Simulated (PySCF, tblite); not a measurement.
**C5H13BrSi2: geometry, infrared bands and NMR shifts**

Aim: predict the infrared bands and NMR shifts of C5H13BrSi2 (`CC[Si@@H]1CC[Si@@H](Br)C1`).

Programs: tblite 0.8.0 and PySCF 2.14.0, with density-fitted response routines of our own. Each step states its level of theory. These are calculated values for one molecule in the gas phase, unless marked as measured. Atoms count from 0, in the outputs and in this text.

## (1) The molecule as given

21 atoms, charge 0, multiplicity 1; geometry from: force field or distance geometry start.

Bonds of the start (Å): C0–C1 1.50, C1–Si2 1.83, Si2–C3 1.85, C3–C4 1.53, C4–Si5 1.88, Si5–Br6 2.24, Si5–C7 1.89, C7–Si2 1.89, C0–H8 1.12, C0–H9 1.10, C0–H10 1.12, C1–H11 1.12, C1–H12 1.11, Si2–H13 1.46, C3–H14 1.10, C3–H15 1.10, C4–H16 1.09, C4–H17 1.12, Si5–H18 1.45, C7–H19 1.10, C7–H20 1.10.

## (2) Relaxing the molecule with GFN2-xTB

Job settings and geometry (Å):

```
{"job": {"kind": "relax", "xc": "GFN2-xTB", "basis": "xTB"}, "charge": 0, "multiplicity": 1}
C      2.658900     0.397900    -0.527300
C      1.993500     0.514000     0.806500
Si     0.214200     0.104100     0.861800
C     -0.271400    -1.445200    -0.030900
C     -1.788400    -1.453100     0.140100
Si    -2.374900     0.263800    -0.333700
Br    -3.933600     1.061200     1.062100
C     -0.844300     1.346600    -0.083500
H      3.688800     0.004000    -0.352100
H      2.090200    -0.191600    -1.262000
H      2.797300     1.426400    -0.940100
H      2.102000     1.571900     1.145000
H      2.526100    -0.139800     1.534900
H     -0.220500     0.024100     2.252800
H      0.152700    -2.357800     0.418000
H     -0.099800    -1.378100    -1.113600
H     -2.109600    -1.723300     1.151200
H     -2.256100    -2.164700    -0.594800
H     -2.885300     0.320500    -1.686800
H     -1.050700     2.225700     0.543400
H     -0.398000     1.610400    -1.050200
```

Started as:

```bash
> OMP_NUM_THREADS=1 python probes_run.py task.json out
```

One launch serves the whole session: the jobs run in the order shown.

Output:

```text
step      E/eV     max force
  0    -677.12757    2.009
  1    -677.29572    0.607
  2    -677.36342    0.577
  3    -677.42557    0.589
  4    -677.47390    0.463
  5    -677.49872    0.303
  6    -677.51477    0.276
  7    -677.52618    0.257
  8    -677.53575    0.225
  9    -677.54394    0.194
 10    -677.55101    0.230
 11    -677.55739    0.176
 12    -677.56362    0.187
 13    -677.56944    0.159
 14    -677.57411    0.166
 15    -677.57759    0.137
 16    -677.58076    0.137
 17    -677.58436    0.153
 18    -677.58811    0.148
 19    -677.59152    0.140
 20    -677.59471    0.143
 21    -677.59824    0.139
 22    -677.60246    0.161
 23    -677.60754    0.199
 24    -677.61348    0.188
 25    -677.62011    0.232
 26    -677.62696    0.257
 27    -677.63317    0.174
 28    -677.63760    0.119
 29    -677.64063    0.126
 30    -677.64377    0.167
 31    -677.64786    0.190
 32    -677.65251    0.171
 33    -677.65591    0.162
 34    -677.65777    0.131
 35    -677.65995    0.105
 36    -677.66213    0.105
 37    -677.66409    0.123
 38    -677.66608    0.120
 39    -677.66755    0.090
 40    -677.66893    0.085
 41    -677.67046    0.120
 42    -677.67213    0.117
 43    -677.67353    0.103
 44    -677.67467    0.096
 45    -677.67587    0.089
 46    -677.67728    0.129
 47    -677.67862    0.114
 48    -677.67956    0.072
 49    -677.68016    0.099
 50    -677.68080    0.073
 51    -677.68179    0.096
 52    -677.68319    0.081
 53    -677.68375    0.051
 54    -677.68416    0.047
 55    -677.68459    0.058
 56    -677.68533    0.075
 57    -677.68620    0.082
 58    -677.68691    0.052
 59    -677.68735    0.049
 60    -677.68780    0.067
 61    -677.68841    0.071
 62    -677.68912    0.054
 63    -677.68974    0.049
 64    -677.69020    0.048
 65    -677.69061    0.044
 66    -677.69100    0.055
 67    -677.69132    0.037
 68    -677.69151    0.029
 69    -677.69161    0.024
 70    -677.69174    0.030
 71    -677.69188    0.024
 72    -677.69198    0.020
 73    -677.69204    0.019
 74    -677.69210    0.017
 75    -677.69218    0.021
 76    -677.69229    0.022
 77    -677.69240    0.026
 78    -677.69251    0.028
 79    -677.69260    0.024
 80    -677.69270    0.020
 81    -677.69281    0.024
 82    -677.69290    0.031
 83    -677.69299    0.030
 84    -677.69308    0.024
 85    -677.69322    0.026
 86    -677.69340    0.030
 87    -677.69360    0.038
 88    -677.69378    0.031
 89    -677.69393    0.030
 90    -677.69410    0.029
 91    -677.69431    0.042
 92    -677.69451    0.049
 93    -677.69466    0.032
 94    -677.69475    0.016
 95    -677.69482    0.018
 96    -677.69491    0.026
 97    -677.69500    0.027
 98    -677.69509    0.020
 99    -677.69516    0.024
100    -677.69523    0.023
101    -677.69531    0.029
102    -677.69542    0.027
103    -677.69554    0.023
104    -677.69570    0.028
105    -677.69593    0.037
106    -677.69627    0.056
107    -677.69669    0.055
108    -677.69707    0.037
109    -677.69736    0.037
110    -677.69759    0.039
111    -677.69784    0.037
112    -677.69811    0.043
113    -677.69830    0.057
114    -677.69858    0.031
115    -677.69875    0.020
116    -677.69884    0.017
117    -677.69894    0.018
118    -677.69904    0.021
119    -677.69911    0.021
120    -677.69917    0.018
121    -677.69921    0.014
122    -677.69926    0.014
123    -677.69930    0.013
124    -677.69933    0.008
```

The steps of the relaxation: (not every step is listed)

```csv
step,energy from step 0 (eV),largest force (eV/Å)
0,0.0000,2.0091
1,-0.1681,0.6073
2,-0.2359,0.5766
3,-0.2980,0.5888
4,-0.3463,0.4632
5,-0.3712,0.3030
6,-0.3872,0.2764
7,-0.3986,0.2572
8,-0.4082,0.2252
19,-0.4639,0.1401
30,-0.5162,0.1668
41,-0.5429,0.1195
52,-0.5556,0.0814
63,-0.5622,0.0488
74,-0.5645,0.0166
85,-0.5657,0.0256
96,-0.5673,0.0257
107,-0.5691,0.0546
118,-0.5715,0.0212
119,-0.5715,0.0214
120,-0.5716,0.0180
121,-0.5716,0.0139
122,-0.5717,0.0136
123,-0.5717,0.0133
124,-0.5718,0.0079
```

Distances of close pairs at the start and the end, largest changes first:

```csv
bond,before (Å),after (Å),change (Å)
C1–Si2,1.827,1.901,+0.075
Si2–C3,1.853,1.910,+0.057
C4–H17,1.125,1.091,-0.034
C0–C1,1.495,1.524,+0.029
C0–H10,1.117,1.088,-0.029
Si2–C7,1.886,1.915,+0.029
C0–H8,1.116,1.089,-0.028
C1–H11,1.116,1.090,-0.026
```

The final coordinates are the input of the step that follows.

## (3) Vibrational analysis with GFN2-xTB

Job settings and geometry (Å):

```
{"job": {"kind": "ir", "xc": "GFN2-xTB", "basis": "xTB"}, "charge": 0, "multiplicity": 1}
C      2.587143     0.434899    -0.680608
C      2.136003     0.448495     0.775382
Si     0.283882     0.100552     1.027203
C     -0.336217    -1.492197     0.175282
C     -1.859967    -1.407990     0.054195
Si    -2.310992     0.349216    -0.502880
Br    -4.213982     0.970837     0.487176
C     -0.862050     1.370652     0.166794
H      3.646550     0.674685    -0.758180
H      2.431285    -0.546315    -1.123571
H      2.034129     1.166402    -1.266369
H      2.372330     1.418520     1.213338
H      2.714486    -0.287378     1.333874
H     -0.020037     0.049353     2.467795
H     -0.048631    -2.400216     0.706279
H      0.094442    -1.570383    -0.826001
H     -2.304427    -1.605507     1.032672
H     -2.241493    -2.177623    -0.618804
H     -2.572422     0.493243    -1.932087
H     -1.188947     2.146454     0.855134
H     -0.350006     1.881244    -0.646054
```

Output:

```text
mode    cm-1     km/mol
  1      21.9      2.48
  2      43.6      1.26
  3      88.7      0.86
  4      94.5      5.29
  5     155.7      2.29
  6     184.4      2.12
  7     192.5      7.92
  8     235.1      0.66
  9     278.4      6.88
 10     312.9     13.38
 11     357.7      4.31
 12     436.4     26.40
 13     572.4     16.18
 14     594.7     68.84
 15     622.6     83.24
 16     643.1     25.48
 17     649.6     22.02
 18     688.3    130.18
 19     696.7    122.98
 20     711.8    214.30
 21     744.7     54.84
 22     769.9    204.42
 23     777.4    164.89
 24     800.8    160.85
 25     825.0     73.08
 26     975.1      8.85
 27     982.5     16.36
 28    1022.5      4.25
 29    1048.9      8.14
 30    1064.3     40.64
 31    1080.1     13.16
 32    1108.1    122.22
 33    1135.4      1.71
 34    1244.8      4.13
 35    1276.2      5.11
 36    1287.3      6.00
 37    1297.3      2.00
 38    1418.2      0.53
 39    1453.5      6.19
 40    1480.2      1.58
 41    1488.9      0.57
 42    1492.3      3.96
 43    1509.1      2.82
 44    1516.1      3.45
 45    2191.1    302.52
 46    2284.3    299.37
 47    2949.2     14.30
 48    2960.1     63.75
 49    2973.4     38.71
 50    2979.3     28.85
 51    2986.8     30.81
 52    2994.5     25.25
 53    2997.2     22.82
 54    3011.7      9.38
 55    3013.6     66.86
 56    3024.2     60.27
 57    3032.4     27.95
```

The strongest bands and the atoms that carry them (share of the mass-weighted mode):

```csv
cm⁻¹,km/mol,atoms
688,130.2,"C7 14 %, C4 13 %, H18 13 %, Si5 13 %"
697,123.0,"H11 17 %, H12 15 %, C3 13 %"
712,214.3,"C7 16 %, H18 11 %, H20 11 %"
770,204.4,"Si2 26 %, C7 18 %, C1 11 %"
777,164.9,"Si2 29 %, C3 16 %, C1 10 %"
801,160.8,"C7 24 %, Si5 21 %, C4 13 %"
2191,302.5,H13 97 %
2284,299.4,H18 97 %
```

## (4) Shielding tensors: PBE0/pcSseg-1

Same as in step 3 but for these lines:

```diff
@@ -1,2 +1,2 @@
-{"job": {"kind": "ir", "xc": "GFN2-xTB", "basis": "xTB"}, "charge": 0, "multiplicity": 1}
+{"job": {"kind": "nmr", "xc": "PBE0", "basis": "pcSseg-1"}, "charge": 0, "multiplicity": 1}
 C      2.587143     0.434899    -0.680608
```

Level: GIAO PBE0/pcSseg-1 NMR shielding, non-relativistic, gas phase.

Output:

```text
coarse grid: 78192 points
cycle   1  E = -3350.3932560850  dE = -5.985e-01  |g| = 8.612e-01  |ddm| = 4.197e+00
cycle   2  E = -3350.3704603652  dE =  2.280e-02  |g| = 6.985e-01  |ddm| = 1.010e+00
cycle   3  E = -3350.4715741599  dE = -1.011e-01  |g| = 1.703e-01  |ddm| = 7.166e-01
cycle   4  E = -3350.4790470830  dE = -7.473e-03  |g| = 2.858e-02  |ddm| = 1.932e-01
cycle   5  E = -3350.4792211892  dE = -1.741e-04  |g| = 1.083e-02  |ddm| = 4.505e-02
cycle   6  E = -3350.4792516478  dE = -3.046e-05  |g| = 1.616e-03  |ddm| = 1.301e-02
cycle   7  E = -3350.4792521312  dE = -4.834e-07  |g| = 5.410e-04  |ddm| = 2.231e-03
final grid: 162808 points
cycle   8  E = -3350.4792905134  dE = -6.913e-08  |g| = 6.373e-04  |ddm| = 3.144e-03
cycle   9  E = -3350.4792904736  dE =  3.975e-08  |g| = 7.555e-04  |ddm| = 1.377e-03
cycle  10  E = -3350.4792906162  dE = -1.425e-07  |g| = 6.282e-05  |ddm| = 7.263e-04
cycle  11  E = -3350.4792906172  dE = -1.013e-09  |g| = 7.416e-06  |ddm| = 7.478e-05
cycle  12  E = -3350.4792906172  dE = -7.276e-12  |g| = 4.514e-06  |ddm| = 1.830e-05
converged SCF energy = -3350.4792906172

GIAO shielding tensors (ppm)
atom      isotropic    diamagn.    paramagn.     s11        s22        s33       span
  0 C      178.083     247.637     -69.554    172.332    174.697    187.219     14.887
  1 C      179.666     253.079     -73.413    176.683    178.869    183.447      6.764
  2 Si     350.792     882.019    -531.227    291.888    369.435    391.054     99.166
  3 C      178.152     255.613     -77.461    161.096    179.089    194.271     33.175
  4 C      168.052     252.733     -84.681    149.634    170.466    184.056     34.422
  5 Si     322.029     877.023    -554.994    264.491    339.537    362.058     97.568
  6 Br    2652.175    3123.357    -471.182   2513.733   2612.214   2830.577    316.844
  7 C      191.644     260.653     -69.009    174.443    195.938    204.551     30.108
  8 H       30.319      27.910       2.409     24.799     27.427     38.732     13.932
  9 H       30.900      31.468      -0.567     25.690     30.607     36.404     10.713
 10 H       30.868      31.657      -0.789     25.499     31.148     35.959     10.460
 11 H       30.905      30.967      -0.061     26.238     28.788     37.691     11.453
 12 H       30.916      31.013      -0.097     26.000     28.736     38.012     12.013
 13 H       27.127      30.792      -3.665     23.455     25.612     32.314      8.859
 14 H       30.623      31.997      -1.373     24.426     28.569     38.875     14.448
 15 H       31.100      34.437      -3.337     25.681     29.850     37.770     12.088
 16 H       30.666      30.204       0.462     25.326     30.123     36.549     11.223
 17 H       29.961      29.151       0.810     24.150     28.728     37.006     12.856
 18 H       26.143      27.886      -1.743     21.605     24.834     31.989     10.384
 19 H       31.587      31.025       0.562     25.404     30.085     39.271     13.867
 20 H       31.501      33.437      -1.936     25.458     29.746     39.300     13.842
```

Wall time 1.9 min (1 thread of Arm Neoverse N1, shared host); peak memory 1.1 GiB.

The references, computed at this level on geometries of the same kind, shield at (ppm): 1H TMS 31.72, 13C TMS 186.9, 29Si TMS 349.2, 79Br HBr 2622. Their shielding less the atom's gives the shift. The references are single molecules in the gas phase. Atoms listed in one row are averaged.

```
      atoms                                                    environment  σ (ppm)  δ (ppm)  δ scaled to CDCl3
         C4                                           sp3 CH2 bonded to Si    168.1     18.9               16.5
         C0                                                  methyl carbon    178.1      8.8                6.7
         C3                                           sp3 CH2 bonded to Si    178.2      8.8                6.6
         C1                                           sp3 CH2 bonded to Si    179.7      7.3                5.2
         C7                                         sp3 CH2 bonded to 2 Si    191.6     -4.7               -6.5
        H18  hydrogen on a silicon bonded to 2 C, Br, in a 5-membered ring    26.14     5.57                  –
        H13      hydrogen on a silicon bonded to 3 C, in a 5-membered ring    27.13     4.59                  –
        H17                            hydrogen on an sp3 CH2 bonded to Si    29.96     1.76               1.76
        H14                            hydrogen on an sp3 CH2 bonded to Si    30.62     1.09               1.14
        H16                            hydrogen on an sp3 CH2 bonded to Si    30.67     1.05               1.10
H8, H9, H10                                    hydrogen on a methyl carbon    30.70     1.02               1.07
        H11                            hydrogen on an sp3 CH2 bonded to Si    30.91     0.81               0.87
        H12                            hydrogen on an sp3 CH2 bonded to Si    30.92     0.80               0.86
        H15                            hydrogen on an sp3 CH2 bonded to Si    31.10     0.62               0.69
        H20                          hydrogen on an sp3 CH2 bonded to 2 Si    31.50     0.22               0.31
        H19                          hydrogen on an sp3 CH2 bonded to 2 Si    31.59     0.13               0.23
        Si5             silicon bonded to 2 C, Br, H, in a 5-membered ring    322.0     27.1                  –
        Si2                 silicon bonded to 3 C, H, in a 5-membered ring    350.8     -1.6                  –
        Br6                                           bromine bonded to Si     2652      -30                  –
```

The scaled column applies a straight-line fit of computed shieldings to shifts measured in CDCl3, with any fitted terms for Cl, Br or S neighbours (root-mean-square error 0.16 ppm for H, 1.9 ppm for C).

Charges from the same density, by scheme (e):

```
atoms  Mulliken    IAO  Hirshfeld  ESP fit
   C0     -0.29  -0.41      -0.12    -0.10
   C1     -0.58  -0.53      -0.16    -0.26
  Si2      0.86   0.90       0.37     0.44
   C3     -0.55  -0.54      -0.16    -0.06
   C4     -0.54  -0.54      -0.16    -0.13
  Si5      0.92   0.87       0.35     0.14
  Br6     -0.40  -0.28      -0.14    -0.17
   C7     -0.89  -0.85      -0.26    -0.29
```

Mayer bond orders: C0–C1 1.05, C1–Si2 0.92, Si2–C3 0.91, C3–C4 1.02, C4–Si5 0.93, Si5–Br6 0.92, Si5–C7 0.92, C7–Si2 0.88.

Ring of atoms Si2, C3, C4, Si5, C7: NICS(0) -3.8, NICS(1) -3.3, NICS(1)zz -0.3 ppm (means of both faces).

The fields below are evaluated on a grid from the run's orbitals.

Frontier orbitals at PBE0/pcSseg-1, with the share of their density that lies nearest to each atom:

```csv
orbital,energy (eV),lies on
HOMO,-7.78,"Br6 54 %; C4, C7 about 10 % each"
LUMO,0.23,Si5 27 %; Br6 17 %; H18 14 %
```

ELF in a plane through or near 6 of the atoms.

Values, 10 rows by 14 columns:
```
0.00 0.00 0.00 0.00 0.00 0.00 0.00 0.00 0.00 0.00 0.00 0.00 0.00 0.00
0.00 0.00 0.00 0.00 0.00 0.00 0.00 0.00 0.00 0.00 0.00 0.00 0.00 0.00
0.00 0.00 0.00 0.00 0.00 0.00 0.22 0.69 0.07 0.01 0.17 0.52 0.21 0.00
0.00 0.00 0.00 0.01 0.23 0.06 0.65 1.00 0.45 0.22 0.31 0.74 0.59 0.02
0.00 0.00 0.80 0.96 0.70 0.69 0.02 0.24 0.50 0.84 0.25 0.45 0.50 0.00
0.00 0.00 0.86 0.98 0.32 0.41 0.02 0.12 0.21 0.87 0.35 0.02 0.02 0.00
0.00 0.00 0.01 0.05 0.85 0.41 0.27 0.99 0.43 0.92 0.86 0.02 0.00 0.00
0.00 0.00 0.00 0.00 0.02 0.00 0.11 0.54 0.09 0.95 0.97 0.02 0.00 0.00
0.00 0.00 0.00 0.00 0.00 0.00 0.00 0.03 0.01 0.01 0.01 0.00 0.00 0.00
0.00 0.00 0.00 0.00 0.00 0.00 0.00 0.00 0.00 0.00 0.00 0.00 0.00 0.00
```
The map spans 13.2 Å across and 10.0 Å up, centred on the molecule. Atoms in the plane (x, y in Å): C0 (-2.6, 0.1), Si5 (2.2, 0.7), H8 (-3.7, 0.2), H15 (0.2, -1.5), H17 (2.6, -1.8), H20 (0.1, 2.0).

On the surface of density 0.002 e/bohr³ the electrostatic potential runs from -0.71 V near Br6 to 0.97 V near H15.

## (5) Outcome

| quantity | value |
| --- | --- |
| strongest single infrared mode (GFN2-xTB) | 2191 cm⁻¹, 303 km/mol |
| zero-point energy (GFN2-xTB) | 104.0 kcal/mol |
| 13C shifts against TMS (PBE0/pcSseg-1) | 18.9, 8.8, 8.8, 7.3, -4.7 ppm |
| 1H shifts against TMS (PBE0/pcSseg-1, means over atoms taken as alike) | 5.57, 4.59, 1.76, 1.09, 1.05, 1.02, 0.81, 0.80, 0.62, 0.22, 0.13 ppm |
| 29Si shifts against TMS (PBE0/pcSseg-1) | 27.1, -1.6 ppm |
| 79Br shifts against HBr (PBE0/pcSseg-1) | -30 ppm |
| surface potential, least and greatest | -0.71 V and 0.97 V |

Relaxing lowered the energy by 0.572 eV in 124 steps; the close pair that moved most is C1–Si2, from 1.827 to 1.901 Å. No mode is imaginary among the 57: a minimum at this level. The strongest single mode, at 2191 cm⁻¹, moves mainly H13. GFN2-xTB is a fitted tight-binding method: band positions and strengths are rough. Its intensities can rank the bands wrongly. At PBE0/pcSseg-1: The largest span, 317 ppm, is at Br6, where the paramagnetic term is -471 ppm. Spin-orbit coupling is left out, which matters for shieldings and couplings at and beside the heavy atoms.
